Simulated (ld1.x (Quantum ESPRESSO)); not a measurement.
# Fr: generating and testing a TM potential

Aim: build the potential from the settings below, then test how well it stands in for the atom: other configurations, scattering, ghost states and the plane-wave cutoff that it needs.

Method: ld1.x (Quantum ESPRESSO) 7.5, PBE, scalar-relativistic.

## Step 1: Starting point

Typed settings, in words:

```json
{"element": "francium (Fr, Z = 87)", "type": "norm-conserving Troullier–Martins (Kleinman–Bylander form)", "frozen core": "[Xe] 4f14 5d10 6s2", "valence charge": "7", "reference configuration": "6p6 7s1 7p0", "partial waves": "7s (bound): rc 4.15 bohr; 6d channel at 0.05 Ry: rc 4.30 bohr; 5f channel at 0.45 Ry: rc 3.55 bohr; 6p (bound): rc 3.80 bohr", "local potential": "the p channel", "core correction": "Bessel-smoothed model core, default radius (core density twice the valence density)"}
```

The outer shells as boxes (Hund's rule for the drawing; the calculation is spin-unpolarised):

```
[Xe] core
4f [↑↓][↑↓][↑↓][↑↓][↑↓][↑↓][↑↓]
5d [↑↓][↑↓][↑↓][↑↓][↑↓]
6s [↑↓]
6p [↑↓][↑↓][↑↓]
7s [↑ ]
7p [  ][  ][  ]
```

The nodes and maxima of the atom's own shells, from an earlier all-electron run, set the scale for the radii.

All-electron outer shells of the reference configuration (PBE, scalar-relativistic, ld1.x):

```json
{"shell": "6s", "level (eV)": "-28.45", "outermost node (bohr)": "0.88", "outermost maximum (bohr)": "1.58"}
{"shell": "6p", "level (eV)": "-12.21", "outermost node (bohr)": "1.01", "outermost maximum (bohr)": "1.93"}
{"shell": "7s", "level (eV)": "-2.17", "outermost node (bohr)": "2.12", "outermost maximum (bohr)": "4.58"}
{"shell": "7p", "level (eV)": "-0.61", "outermost node (bohr)": "2.81", "outermost maximum (bohr)": "7.00"}
{"shell": "6d", "level (eV)": "-0.22", "outermost node (bohr)": "1.29", "outermost maximum (bohr)": "4.81"}
```

## Step 2: Generating the potential

Fr.in reads:

```
 &input
   title='Fr', zed=87., rel=1, dft='PBE', iswitch=3,
   config='[Rn] 5f-2 6d-2 7s1 7p0',
   nld=4, rlderiv=4.65, eminld=-3.0, emaxld=5.0, deld=0.02
 /
 &inputp
   pseudotype=2, tm=.true., lloc=1,
   nlcc=.true., new_core_ps=.true.,
   file_pseudopw='Fr.UPF', file_wfcaegen='ae.wfc', file_wfcncgen='nc.wfc', file_beta='beta', file_chi='chi'
 /
4
7S  1  0   1.00   0.00  4.15  4.15  0.0
6D  3  2  -2.00   0.05  4.30  4.30  0.0
5F  4  3  -2.00   0.45  3.55  3.55  0.0
6P  2  1   6.00   0.00  3.80  3.80  0.0
 &test
   configts(1)='6p6 7s1 7p0'
 /
```

Command:

```bash
$ ld1.x < Fr.in > Fr.out
```

Output in Fr.out (without the banner and most projector matrices):

```text
     Program LD1 v.7.5
     --------------------------- All-electron run ----------------------------

     Fr
     scalar relativistic calculation

     atomic number is 87.00
     dft =PBE   lsd =0 sic =0 latt =0  beta=0.20 tr2=1.0E-14
     Exchange-correlation= PBE
                           (   1   4   3   4   0   0   0)
     mesh =1287 r(mesh) = 100.39294 a.u. xmin = -7.00 dx = 0.01250
     1 Ry =  13.60569312 eV, c = 137.03599908

     n l     nl                  e(Ry)          e(Ha)          e(eV)
     1 0     1S 1( 2.00)     -7454.2557     -3727.1278   -101420.3152
     2 0     2S 1( 2.00)     -1363.6448      -681.8224    -18553.3321
     2 1     2P 1( 6.00)     -1152.1225      -576.0612    -15675.4247
     3 0     3S 1( 2.00)      -336.3703      -168.1851     -4576.5508
     3 1     3P 1( 6.00)      -276.7859      -138.3930     -3765.8646
     4 0     4S 1( 2.00)       -81.3830       -40.6915     -1107.2723
     4 1     4P 1( 6.00)       -61.8903       -30.9452      -842.0611
     3 2     3D 1(10.00)      -220.7715      -110.3858     -3003.7498
     5 0     5S 1( 2.00)       -16.3009        -8.1504      -221.7846
     5 1     5P 1( 6.00)       -10.5502        -5.2751      -143.5433
     4 2     4D 1(10.00)       -40.8189       -20.4095      -555.3701
     6 0     6S 1( 2.00)        -2.0914        -1.0457       -28.4553
     5 2     5D 1(10.00)        -4.2350        -2.1175       -57.6198
     4 3     4F 1(14.00)       -17.9464        -8.9732      -244.1736
     6 1     6P 1( 6.00)        -0.8972        -0.4486       -12.2075
     7 0     7S 1( 1.00)        -0.1594        -0.0797        -2.1693
     7 1     7P 1( 0.00)        -0.0445        -0.0223        -0.6055

     final scf error:  1.7E-15 reached in  26 iterations

     Etot =  -48517.208602 Ry,  -24258.604301 Ha, -660110.251428 eV

     Ekin =   55907.774861 Ry,   27953.887430 Ha,  760664.027947 eV
     Encl = -121919.753412 Ry,  -60959.876706 Ha,-1658802.750553 eV
     Eh   =   18350.519882 Ry,    9175.259941 Ha,  249671.542162 eV
     Exc  =    -855.749933 Ry,    -427.874967 Ha,  -11643.070984 eV

     normalization and overlap integrals

     s(1S/1S) =  1.000000  <r> =   0.0148  <r2> =    0.0003  r(max) =   0.0090
     s(2S/2S) =  1.000000  <r> =   0.0622  <r2> =    0.0046  r(max) =   0.0528
     s(2P/2P) =  1.000000  <r> =   0.0572  <r2> =    0.0040  r(max) =   0.0443
     s(3S/3S) =  1.000000  <r> =   0.1604  <r2> =    0.0295  r(max) =   0.1491
     s(3P/3P) =  1.000000  <r> =   0.1635  <r2> =    0.0310  r(max) =   0.1491
     s(4S/4S) =  1.000000  <r> =   0.3501  <r2> =    0.1382  r(max) =   0.3317
     s(4P/4P) =  1.000000  <r> =   0.3751  <r2> =    0.1597  r(max) =   0.3531
     s(3D/3D) =  1.000000  <r> =   0.1484  <r2> =    0.0258  r(max) =   0.1220
     s(5S/5S) =  1.000000  <r> =   0.7497  <r2> =    0.6284  r(max) =   0.7023
     s(5P/5P) =  1.000000  <r> =   0.8475  <r2> =    0.8070  r(max) =   0.7859
     s(4D/4D) =  1.000000  <r> =   0.3914  <r2> =    0.1764  r(max) =   0.3576
     s(6S/6S) =  1.000000  <r> =   1.7622  <r2> =    3.4830  r(max) =   1.5826
     s(5D/5D) =  1.000000  <r> =   1.0341  <r2> =    1.2213  r(max) =   0.9018
     s(4F/4F) =  1.000000  <r> =   0.3972  <r2> =    0.1863  r(max) =   0.3156
     s(6P/6P) =  1.000000  <r> =   2.2592  <r2> =    5.7989  r(max) =   1.9330
     s(7S/7S) =  1.000000  <r> =   5.5138  <r2> =   34.7146  r(max) =   4.5795
     s(7P/7P) =  1.000000  <r> =   8.5605  <r2> =   84.0923  r(max) =   7.0048

     ------------------------ End of All-electron run ------------------------

     --------------------- Generating NC pseudopotential ---------------------

      Generating local pot.: lloc=1, matching radius rcloc =   3.8000

      Computing core charge for nlcc:

       r > 1.56 : true rho core
      Core charge pseudized with two Bessel functions
      Integrated core pseudo-charge :  17.99

      Wfc   7S  rcut= 4.196  Using Troullier-Martins method

      Wfc   6D  rcut= 4.302  Using Troullier-Martins method

      Wfc   5F  rcut= 3.522  Using Troullier-Martins method

     ------------------- End of pseudopotential generation -------------------

     [... the all-electron block is printed once more ...]


     Computing logarithmic derivative in   4.66628

       Warning: n=3, l=1 expected 1 nodes, found 0
       Setting wfc to zero for this iteration
       (This warning will only be printed once per wavefunction)

     Computing logarithmic derivative in   4.66628
     Computing the partial wave expansion
     R is outside the sphere for l=    0 j= 0.00
       no projector for channel:   1
     R is outside the sphere for l=    2 j= 0.00
     R is outside the sphere for l=    3 j= 0.00

     ---------------------- Testing the pseudopotential ----------------------

     Fr
     scalar relativistic calculation

     atomic number is 87.00   valence charge is  7.00
     dft =PBE   lsd =0 sic =0 latt =0  beta=0.20 tr2=1.0E-14
     mesh =1287 r(mesh) = 100.39294 xmin = -7.00 dx = 0.01250

     n l     nl             e AE (Ry)        e PS (Ry)    De AE-PS (Ry)
     2 1     6P   1( 6.00)       -0.89723       -0.89723        0.00000
     1 0     7S   1( 1.00)       -0.15944       -0.15944        0.00000
     3 1     7P   1( 0.00)       -0.04450       -0.04450        0.00000

     eps = 9.4E-15  iter = 18

     Etot =  -48517.208602 Ry,  -24258.604301 Ha, -660110.251428 eV
     Etotps =   -53.703226 Ry,     -26.851613 Ha,    -730.669613 eV

     Ekin =       6.914110 Ry,       3.457055 Ha,      94.071264 eV
     Encl =     -40.296873 Ry,     -20.148436 Ha,    -548.266883 eV
     Ehrt =      17.148454 Ry,       8.574227 Ha,     233.316604 eV
     Ecxc =     -37.605698 Ry,     -18.802849 Ha,    -511.651588 eV
     (Ecc =     -31.696364 Ry,     -15.848182 Ha,    -431.250997 eV)
     Epseu=       0.136780 Ry,       0.068390 Ha,       1.860990 eV

     ---------------------- End of pseudopotential test ----------------------
```

Run time: 1.6 s. Hardware: 1 thread of Neoverse-V1, shared host. This counts the later configuration tests of the new file too.

All-electron and pseudo partial waves u(r) = r·R(r), from the program's wave files:

```csv
r (bohr),6p AE,6p PS,7s AE,7s PS
0.215,0.1218,0.0232,-0.0550,0.0076
0.430,-0.0069,0.0897,0.0409,0.0157
0.645,-0.3829,0.1908,0.1261,0.0247
0.860,-0.2372,0.3131,0.0002,0.0352
1.075,0.1126,0.4405,-0.1396,0.0478
1.290,0.4274,0.5570,-0.2085,0.0631
1.505,0.6362,0.6490,-0.2058,0.0818
1.720,0.7431,0.7075,-0.1541,0.1046
1.935,0.7734,0.7299,-0.0759,0.1320
2.150,0.7525,0.7185,0.0123,0.1642
2.365,0.7012,0.6803,0.0997,0.2009
2.580,0.6343,0.6238,0.1801,0.2412
2.795,0.5620,0.5577,0.2506,0.2834
3.010,0.4903,0.4890,0.3101,0.3253
3.225,0.4230,0.4227,0.3587,0.3645
3.440,0.3618,0.3618,0.3972,0.3989
3.655,0.3074,0.3074,0.4267,0.4270
3.870,0.2600,0.2600,0.4482,0.4482
4.085,0.2189,0.2189,0.4628,0.4628
4.300,0.1838,0.1838,0.4715,0.4715
4.515,0.1539,0.1539,0.4752,0.4752
4.730,0.1286,0.1286,0.4748,0.4748
4.945,0.1073,0.1073,0.4709,0.4709
5.160,0.0894,0.0894,0.4640,0.4640
5.375,0.0744,0.0744,0.4547,0.4547
5.590,0.0618,0.0618,0.4434,0.4434
```

## Step 3: Configuration tests

Fr.test.in reads:

```
 &input
   title='Fr', zed=87., rel=1, dft='PBE', iswitch=2,
   config='[Rn] 5f-2 6d-2 7s1 7p0'
 /
 &test
   file_pseudo='Fr.UPF', nconf=5,
   configts(1)='6p6 7s1 7p0',
   configts(2)='6p6 7s0 7p0',
   configts(3)='6p6 7s0.5 7p0',
   configts(4)='6p6 7s0 7p1',
   configts(5)='6p5 7s1 7p0'
 /
```

Command:

```bash
$ ld1.x < Fr.test.in > Fr.test.out
```

Fr.test.out, the pseudopotential blocks, each with the warnings that came before it:

```text
     Warning: n=3, l=1 expected 1 nodes, found 0
     ---------------------- Testing the pseudopotential ----------------------

     Fr
     scalar relativistic calculation

     atomic number is 87.00   valence charge is  7.00
     dft =PBE   lsd =0 sic =0 latt =0  beta=0.20 tr2=1.0E-14
     mesh =1287 r(mesh) = 100.39294 xmin = -7.00 dx = 0.01250

     n l     nl             e AE (Ry)        e PS (Ry)    De AE-PS (Ry)
     2 1     6P   1( 6.00)       -0.89723       -0.89723        0.00000
     1 0     7S   1( 1.00)       -0.15944       -0.15944        0.00000
     3 1     7P   1( 0.00)       -0.04450       -0.04450        0.00000

     eps = 9.4E-15  iter = 18

     Etot =  -48517.208602 Ry,  -24258.604301 Ha, -660110.251427 eV
     Etotps =   -53.703226 Ry,     -26.851613 Ha,    -730.669613 eV

     Ekin =       6.914110 Ry,       3.457055 Ha,      94.071264 eV
     Encl =     -40.296873 Ry,     -20.148436 Ha,    -548.266883 eV
     Ehrt =      17.148454 Ry,       8.574227 Ha,     233.316604 eV
     Ecxc =     -37.605698 Ry,     -18.802849 Ha,    -511.651588 eV
     (Ecc =     -31.696364 Ry,     -15.848182 Ha,    -431.250997 eV)
     Epseu=       0.136780 Ry,       0.068390 Ha,       1.860990 eV

     ---------------------- End of pseudopotential test ----------------------

     ---------------------- Testing the pseudopotential ----------------------

     Fr
     scalar relativistic calculation

     atomic number is 87.00   valence charge is  7.00
     dft =PBE   lsd =0 sic =0 latt =0  beta=0.20 tr2=1.0E-14
     mesh =1287 r(mesh) = 100.39294 xmin = -7.00 dx = 0.01250

     n l     nl             e AE (Ry)        e PS (Ry)    De AE-PS (Ry)
     2 1     6P   1( 6.00)       -1.27992       -1.27630       -0.00362
     1 0     7S   1( 0.00)       -0.43689       -0.43718        0.00029
     3 1     7P   1( 0.00)       -0.24530       -0.24530        0.00000

     eps = 1.0E-15  iter = 12

     Etot =  -48516.911994 Ry,  -24258.455997 Ha, -660106.215868 eV
     Etotps =   -53.406483 Ry,     -26.703241 Ha,    -726.632217 eV
     dEtot_ae =       0.296608 Ry
     dEtot_ps =       0.296743 Ry,   Delta E=      -0.000135 Ry

     Ekin =       6.927153 Ry,       3.463577 Ha,      94.248720 eV
     Encl =     -37.596323 Ry,     -18.798161 Ha,    -511.524033 eV
     Ehrt =      14.676142 Ry,       7.338071 Ha,     199.679079 eV
     Ecxc =     -37.413455 Ry,     -18.706727 Ha,    -509.035982 eV
     (Ecc =     -31.696364 Ry,     -15.848182 Ha,    -431.250997 eV)

     ---------------------- End of pseudopotential test ----------------------

     ---------------------- Testing the pseudopotential ----------------------

     Fr
     scalar relativistic calculation

     atomic number is 87.00   valence charge is  7.00
     dft =PBE   lsd =0 sic =0 latt =0  beta=0.20 tr2=1.0E-14
     mesh =1287 r(mesh) = 100.39294 xmin = -7.00 dx = 0.01250

     n l     nl             e AE (Ry)        e PS (Ry)    De AE-PS (Ry)
     2 1     6P   1( 6.00)       -1.07753       -1.07631       -0.00122
     1 0     7S   1( 0.50)       -0.29443       -0.29455        0.00012
     3 1     7P   1( 0.00)       -0.14746       -0.14746        0.00000

     eps = 2.1E-15  iter = 14

     Etot =  -48517.095869 Ry,  -24258.547934 Ha, -660108.717608 eV
     Etotps =   -53.590460 Ry,     -26.795230 Ha,    -729.135351 eV
     dEtot_ae =       0.112734 Ry
     dEtot_ps =       0.112766 Ry,   Delta E=      -0.000033 Ry

     Ekin =       6.920506 Ry,       3.460253 Ha,      94.158287 eV
     Encl =     -39.027373 Ry,     -19.513687 Ha,    -530.994462 eV
     Ehrt =      15.943026 Ry,       7.971513 Ha,     216.915923 eV
     Ecxc =     -37.511004 Ry,     -18.755502 Ha,    -510.363208 eV
     (Ecc =     -31.696364 Ry,     -15.848182 Ha,    -431.250997 eV)
     Epseu=       0.084385 Ry,       0.042192 Ha,       1.148110 eV

     ---------------------- End of pseudopotential test ----------------------

     BEWARE! Errors in PS-KS equations
     Warning: n=1, l=0 expected 0 nodes, found 1
     ---------------------- Testing the pseudopotential ----------------------

     Fr
     scalar relativistic calculation

     atomic number is 87.00   valence charge is  7.00
     dft =PBE   lsd =0 sic =0 latt =0  beta=0.20 tr2=1.0E-14
     mesh =1287 r(mesh) = 100.39294 xmin = -7.00 dx = 0.01250

     n l     nl             e AE (Ry)        e PS (Ry)    De AE-PS (Ry)
     2 1     6P   1( 6.00)       -1.00254       -1.27630        0.27376  !
     1 0     7S   1( 0.00)       -0.21564       -0.21564        0.00000
     3 1     7P   1( 1.00)       -0.09354       -0.09354        0.00000

     eps = 2.9E-15  iter = 22

     Etot =  -48517.090508 Ry,  -24258.545254 Ha, -660108.644679 eV
     Etotps =   -53.500020 Ry,     -26.750010 Ha,    -727.904855 eV
     dEtot_ae =       0.118094 Ry
     dEtot_ps =       0.203206 Ry,   Delta E=      -0.085112 Ry

     Ekin =       6.833616 Ry,       3.416808 Ha,      92.976078 eV
     Encl =     -37.596323 Ry,     -18.798161 Ha,    -511.524028 eV
     Ehrt =      14.676141 Ry,       7.338071 Ha,     199.679075 eV
     Ecxc =     -37.413454 Ry,     -18.706727 Ha,    -509.035980 eV
     (Ecc =     -31.696364 Ry,     -15.848182 Ha,    -431.250997 eV)

     ---------------------- End of pseudopotential test ----------------------

     BEWARE! Errors in PS-KS equations
     ---------------------- Testing the pseudopotential ----------------------

     Fr
     scalar relativistic calculation

     atomic number is 87.00   valence charge is  7.00
     dft =PBE   lsd =0 sic =0 latt =0  beta=0.20 tr2=1.0E-14
     mesh =1287 r(mesh) = 100.39294 xmin = -7.00 dx = 0.01250

     n l     nl             e AE (Ry)        e PS (Ry)    De AE-PS (Ry)
     2 1     6P   1( 5.00)       -1.51155       -1.97392        0.46237  !
     1 0     7S   1( 1.00)       -0.54849       -0.54849        0.00000
     3 1     7P   1( 0.00)       -0.33523       -0.33523        0.00000

     eps = 6.8E-15  iter = 12

     Etot =  -48516.012322 Ry,  -24258.006161 Ha, -660093.975201 eV
     Etotps =   -52.334736 Ry,     -26.167368 Ha,    -712.050363 eV
     dEtot_ae =       1.196281 Ry
     dEtot_ps =       1.368490 Ry,   Delta E=      -0.172209 Ry

     Ekin =       5.788986 Ry,       2.894493 Ha,      78.763165 eV
     Encl =     -32.135895 Ry,     -16.067947 Ha,    -437.231122 eV
     Ehrt =      10.686931 Ry,       5.343466 Ha,     145.403104 eV
     Ecxc =     -36.674759 Ry,     -18.337379 Ha,    -498.985510 eV
     (Ecc =     -31.696364 Ry,     -15.848182 Ha,    -431.250997 eV)

     ---------------------- End of pseudopotential test ----------------------
```

2 tests gave no usable energy difference (6p6 7s0 7p1; 6p5 7s1 7p0).

Energies count from the reference configuration 6p6 7s1 7p0; the error is all-electron less pseudo.

| valence configuration | charge | ΔE all-electron (eV) | error AE − PS (meV) |
| --- | --- | --- | --- |
| 6p6 7s0 7p0 | +1 | 4.036 | -1.8 |
| 6p6 7s0.5 7p0 | +0.5 | 1.534 | -0.4 |

## Step 4: Logarithmic derivatives

Taken from the files of the generation run. The phase is arctan(r·u′/u) with u = r·R, unwrapped, with energies in Ry. A pole is an energy at which the radial function vanishes at the test radius. The pseudo phase is shifted by a multiple of π to meet the all-electron one at the reference energy. Levels narrower than the energy grid can be missing from the poles. The last column is the largest difference on the grid between −1 and +1 Ry.

| channel | radius (bohr) | reference (Ry) | poles AE | poles PS | window around the reference with phases within 0.05 rad (Ry) | largest difference near zero (rad) |
| --- | --- | --- | --- | --- | --- | --- |
| s | 4.67 | -0.16 | -2.09, 0.59, 3.58 | -0.71, 0.57, 2.54 | -0.7 to 1.1 | 3.124 |
| p | 4.67 | -0.90 | -0.86, 1.33, 4.58 | -0.86, 1.10, 3.75 | below 0.0 | 0.309 |
| d | 4.67 | 0.05 | 0.39, 2.61 | 0.39, 2.36 | below 1.0 | 0.020 |
| f | 4.67 | 0.45 | 0.68, 2.04, 4.68 | 0.68, 2.11 | below 1.1 | 0.009 |

Phases (rad) along the scan:

```csv
E (Ry),s AE,s PS,d AE,d PS
-3.00,1.439,1.439,1.446,1.446
-2.52,1.424,1.425,1.435,1.435
-2.04,-1.716,1.405,1.419,1.419
-1.56,-1.763,1.374,1.397,1.397
-1.08,-1.819,1.315,1.359,1.359
-0.60,-1.972,-1.955,1.277,1.276
-0.12,-3.473,-3.473,0.763,0.762
0.36,-4.618,-4.620,-1.545,-1.547
0.84,-4.781,-4.796,-1.820,-1.840
1.32,-4.927,-5.051,-3.139,-3.634
1.80,-5.593,-7.466,-4.501,-4.563
2.28,-7.529,-7.795,-4.659,-4.698
2.76,-7.745,-7.894,-4.733,-4.783
3.24,-7.820,-8.006,-4.801,-4.925
3.72,-7.867,-8.660,-4.930,-6.513
4.20,-7.911,-10.749,-6.040,-7.674
4.68,-7.973,-10.908,-7.620,-7.788
```

## Step 5: Plane-wave convergence, by spherical Bessel functions

A separate test, outside the generator: the pseudo-atom's Hamiltonian at the reference potential is diagonalised in spherical Bessel functions j_l(qr) that vanish at 20 bohr, with q² up to the cutoff.

All-electron valence levels (Ry): 7s -0.1594, 6p -0.8972, 7p -0.0445. The lowest levels of each channel (Ry) by cutoff; the last column sums, over occupied levels, occupation times the distance from the level at 400 Ry. A positive value at high cutoff is not a bound level.

```csv
cutoff (Ry),s #1,s #2,d #1,f #1,p #1,p #2,Σ f·Δε (mRy)
8,-0.7081,-0.1594,-0.0152,0.0776,-0.8971,-0.0463,1.1
10,-0.7083,-0.1594,-0.0152,0.0776,-0.8971,-0.0463,0.7
12,-0.7087,-0.1594,-0.0152,0.0776,-0.8972,-0.0463,0.4
15,-0.7089,-0.1594,-0.0152,0.0775,-0.8972,-0.0464,0.1
400,-0.7089,-0.1594,-0.0152,0.0775,-0.8972,-0.0464,0.0
```

The sum stays within 10 mRy from 8 Ry and within 1 mRy from 10 Ry. The sum leaves out empty levels, which can need more. Ghost test: ghost state, bound below the all-electron valence or empty levels of the same l: s at -9.6 eV.

## Step 6: Outcome

```
                                                quantity                                         value
               cutoffs for 10 and 1 mRy, occupied levels                                8 Ry and 10 Ry
                                            bound ghosts                                 s at -9.65 eV
                            largest test error (AE − PS)  -1.8 meV, for 6p6 7s0 7p0 (2 tests unsolved)
largest phase difference near zero energy, channels read                                     3.124 rad
```

A bound ghost (s) makes it unfit for use: electrons can fall into a state that the atom doesn't have. The worst unpolarised test, 6p6 7s0 7p0, is off by 1.8 meV on 4.0 eV; by total energies transferability rates as very good where solved. Atomic tests can pass in spite of a ghost, since they solve only for the levels asked. Of the tests 2 gave no usable energy difference, which is a warning in itself. It counts as soft on the atom at that tolerance, with 8 Ry needed at the looser tolerance. The slowest occupied level is 6p: taken alone it needs 8 Ry to come within 1 mRy, against 6 Ry or less for 7s. Of the channels read, s scatters worst near zero energy, by up to 3.12 rad. A step near π is an extra or missing state, not a misfit of shape. The pseudo curves have a pole with no partner nearby in the atom's: s at -0.71 Ry.
